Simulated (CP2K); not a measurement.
# C2H7As (SMILES [H][As]([H])CC): PM6

Aim: the vertical electron affinity of C2H7As at PM6, from 2 runs. 

Program for the calculation: CP2K 2026.2.

1 further run of the same task is left out (it didn't finish).

### Step 1. The system as given

C2H7As: 10 atoms, total charge 0, spin state singlet. SMILES: `[H][As]([H])CC`. The shape comes from GFN2-xTB, which is rough for such elements, and wasn't checked as a minimum. This is one conformer, not always the lowest.

Bond lengths: As1–C4 1.991 Å, C4–C5 1.523 Å, As1–H2 1.504 Å, As1–H3 1.504 Å, C4–H6 1.092 Å, C4–H7 1.094 Å, C5–H8 1.089 Å, C5–H9 1.090 Å, C5–H10 1.091 Å. Some angles: As1–C4–C5 111.3°, As1–C4–H6 110.1°, As1–C4–H7 107.9°, C5–C4–H6 110.2°, C5–C4–H7 109.6°, H2–As1–C4 94.3°, H3–As1–C4 94.0°, C4–C5–H8 111.2°, C4–C5–H9 110.4°, C4–C5–H10 110.6°.

### Step 2. The energy at PM6

Contents of molecule.pdb:

```
HETATM    1 As   MOL A   1       0.357   1.616   0.645  1.00  0.00          AS
HETATM    2 H    MOL A   1       1.725   1.392   0.062  1.00  0.00           H
HETATM    3 H    MOL A   1       0.070   2.599  -0.456  1.00  0.00           H
HETATM    4 C    MOL A   1      -0.468   0.082  -0.319  1.00  0.00           C
HETATM    5 C    MOL A   1      -0.065  -1.247   0.306  1.00  0.00           C
HETATM    6 H    MOL A   1      -0.185   0.105  -1.373  1.00  0.00           H
HETATM    7 H    MOL A   1      -1.555   0.197  -0.267  1.00  0.00           H
HETATM    8 H    MOL A   1      -0.529  -2.083  -0.215  1.00  0.00           H
HETATM    9 H    MOL A   1       1.017  -1.374   0.263  1.00  0.00           H
HETATM   10 H    MOL A   1      -0.368  -1.286   1.353  1.00  0.00           H
END
```

Contents of molecule.inp:

```
&GLOBAL
    PROJECT_NAME molecule
    RUN_TYPE ENERGY
    PRINT_LEVEL MEDIUM
&END GLOBAL

&FORCE_EVAL
    METHOD QS
    &DFT
        CHARGE 0
        MULTIPLICITY 1
        &QS
            METHOD PM6
            EPS_DEFAULT 1.0E-10
            &SE
                &COULOMB
                    CUTOFF [angstrom] 50
                    RC_RANGE [angstrom] 0
                &END COULOMB
                &EXCHANGE
                    CUTOFF [angstrom] 50
                    RC_RANGE [angstrom] 0
                &END EXCHANGE
            &END SE
        &END QS
        &POISSON
            PERIODIC NONE
            POISSON_SOLVER ANALYTIC
        &END POISSON
        &SCF
            SCF_GUESS ATOMIC
            EPS_SCF 1.0E-06
            MAX_SCF 80
            &DIAGONALIZATION
                ALGORITHM STANDARD
            &END DIAGONALIZATION
            &MIXING
                METHOD DIRECT_P_MIXING
                ALPHA 0.4
            &END MIXING
        &END SCF
        &PRINT
            &MOMENTS
                PERIODIC F
                REFERENCE COM
                MAX_MOMENT 1
            &END MOMENTS
            &MO ON
                ENERGIES T
                OCCUPATION_NUMBERS T
                NDIGITS 6
                &EACH
                    QS_SCF 0
                &END EACH
                ADD_LAST NUMERIC
            &END MO
            &HIRSHFELD OFF
            &END HIRSHFELD
        &END PRINT
    &END DFT
    &SUBSYS
        &CELL
            ABC [angstrom] 13.3 14.7 12.7
            PERIODIC NONE
        &END CELL
        &TOPOLOGY
            COORD_FILE_NAME molecule.pdb
            COORD_FILE_FORMAT PDB
            CONN_FILE_FORMAT OFF
            &CENTER_COORDINATES
            &END CENTER_COORDINATES
        &END TOPOLOGY
    &END SUBSYS
&END FORCE_EVAL
```

Started as:

```bash
OMP_NUM_THREADS=1 cp2k.psmp molecule.inp > molecule.out
```

Output:

```text
CP2K| version string:                                       CP2K version 2026.2
[...]
 GLOBAL| Method name                                                        CP2K
[...]
 GLOBAL| Run type                                                         ENERGY
[...]
                             - Atoms:                                         10
[...]
                             - Spherical basis functions:                     24
[...]
 Number of electrons:                                                         20
[...]
     1 P_Mix/Diag. 0.40E+00    0.0     0.87969582       -11.6957524063 -1.17E+01
[...]
    16 DIIS/Diag.  0.28E-06    0.0     0.00000077       -17.1053879056 -1.75E-11
  *** SCF run converged in    16 steps ***
  Core-core repulsion energy [eV]:                           1026.48742043978496
  Core Hamiltonian energy [eV]:                              -730.91973579404851
  Two-electron integral energy [eV]:                        -1522.05792191858222
  Electronic energy [eV]:                                   -1491.94869675333962
  Total energy [eV]:                                         -465.46127631355472
  Atomic reference energy [eV]:                               465.83216952128873
  Heat of formation [kcal/mol]:                                 8.55300123512920
[...]
 SE_DIPOLE| Moment [Debye]         -0.43736398      -0.38362219       0.52217524
 SE_DIPOLE| Derivative [a.u.]       0.00000000       0.00000000       0.00000000
 ENERGY| Total FORCE_EVAL ( QS ) energy [hartree]            -17.105387905562427
[...]
```

Wall time 0.29 s (1 thread of Arm Neoverse V1, shared host).

### Step 3. The doublet anion at the same level

molecule.pdb is that of step 2.

Contents of calc.inp:

```
&GLOBAL
 PROJECT calc
 RUN_TYPE ENERGY
 PRINT_LEVEL MEDIUM
&END GLOBAL
&FORCE_EVAL
 METHOD QS
 &DFT
  CHARGE -1
  MULTIPLICITY 2
  LSD T
  &QS
   METHOD PM6
   EPS_DEFAULT 1.0E-10
   &SE
    &COULOMB
     CUTOFF [angstrom] 50
     RC_RANGE [angstrom] 0
    &END COULOMB
    &EXCHANGE
     CUTOFF [angstrom] 50
     RC_RANGE [angstrom] 0
    &END EXCHANGE
   &END SE
  &END QS
  &POISSON
   PERIODIC NONE
   POISSON_SOLVER ANALYTIC
  &END POISSON
  &SCF
   SCF_GUESS ATOMIC
   EPS_SCF 1.0E-06
   MAX_SCF 150
   ADDED_MOS 2
   &DIAGONALIZATION
    ALGORITHM STANDARD
   &END DIAGONALIZATION
   &MIXING
    METHOD DIRECT_P_MIXING
    ALPHA 0.4
   &END MIXING
  &END SCF
  &PRINT
   &MOMENTS
    PERIODIC F
    REFERENCE COM
    MAX_MOMENT 1
   &END MOMENTS
   &MO ON
    ENERGIES T
    OCCUPATION_NUMBERS T
    NDIGITS 6
    &EACH
     QS_SCF 0
    &END EACH
    ADD_LAST NUMERIC
   &END MO
   &HIRSHFELD OFF
   &END HIRSHFELD
  &END PRINT
 &END DFT
 &SUBSYS
  &CELL
   ABC [angstrom] 13.3 14.7 12.7
   PERIODIC NONE
  &END CELL
  &TOPOLOGY
   COORD_FILE_NAME molecule.pdb
   COORD_FILE_FORMAT PDB
   CONN_FILE_FORMAT OFF
   &CENTER_COORDINATES
   &END CENTER_COORDINATES
  &END TOPOLOGY
 &END SUBSYS
&END FORCE_EVAL
```

Started as:

```bash
OMP_NUM_THREADS=1 cp2k.psmp -i calc.inp > calc.out 2>&1
```

Output:

```text
CP2K| version string:                                       CP2K version 2026.2
[...]
 GLOBAL| Method name                                                        CP2K
[...]
 GLOBAL| Run type                                                         ENERGY
[...]
                             - Atoms:                                         10
[...]
                             - Spherical basis functions:                     24
[...]
 Number of electrons:                                                         11
[...]
     1 P_Mix/Diag. 0.40E+00    0.0     0.42348805       -11.2776472279 -1.13E+01
[...]
    43 DIIS/Diag.  0.15E-05    0.0     0.00000085       -16.9665286067 -8.62E-11
  *** SCF run converged in    43 steps ***
  Core-core repulsion energy [eV]:                           1026.48742043978496
  Core Hamiltonian energy [eV]:                              -749.93777341590112
  Two-electron integral energy [eV]:                        -1476.46473930733578
  Electronic energy [eV]:                                   -1488.17014306956912
  Total energy [eV]:                                         -461.68272262978394
  Atomic reference energy [eV]:                               465.83216952128873
  Heat of formation [kcal/mol]:                                95.68852609885469
[...]
 SE_DIPOLE| Moment [Debye]         -1.51293202      -5.33128633      -1.05542951
 SE_DIPOLE| Derivative [a.u.]       0.00000000       0.00000000       0.00000000
 ENERGY| Total FORCE_EVAL ( QS ) energy [hartree]            -16.966528606686293
[...]
```

Run time: 0.39 s. Hardware: 1 thread of Arm Neoverse V1, shared host.

### Step 4. What came out

At PM6:

```
                                         quantity          value
                     singlet C2H7As: total energy   -17.10539 Eh
                    singlet C2H7As: dipole moment         0.78 D
                      singlet C2H7As: HOMO energy       -9.32 eV
                singlet C2H7As: heat of formation   8.6 kcal/mol
                      doublet anion: total energy   -16.96653 Eh
doublet anion: HOMO energy (highest over α and β)        2.95 eV
 doublet anion: LUMO energy (lowest over α and β)        8.54 eV
                 doublet anion: heat of formation  95.7 kcal/mol
vertical electron affinity (to the doublet anion)      -3.779 eV
```

The anion lies 3.78 eV (365 kJ/mol) above the neutral: the electron isn't bound at this level. The HOMO (doublet anion) lies at positive energy, 2.95 eV: the electron is unbound at this level or held by a compact basis; values depend on the basis.
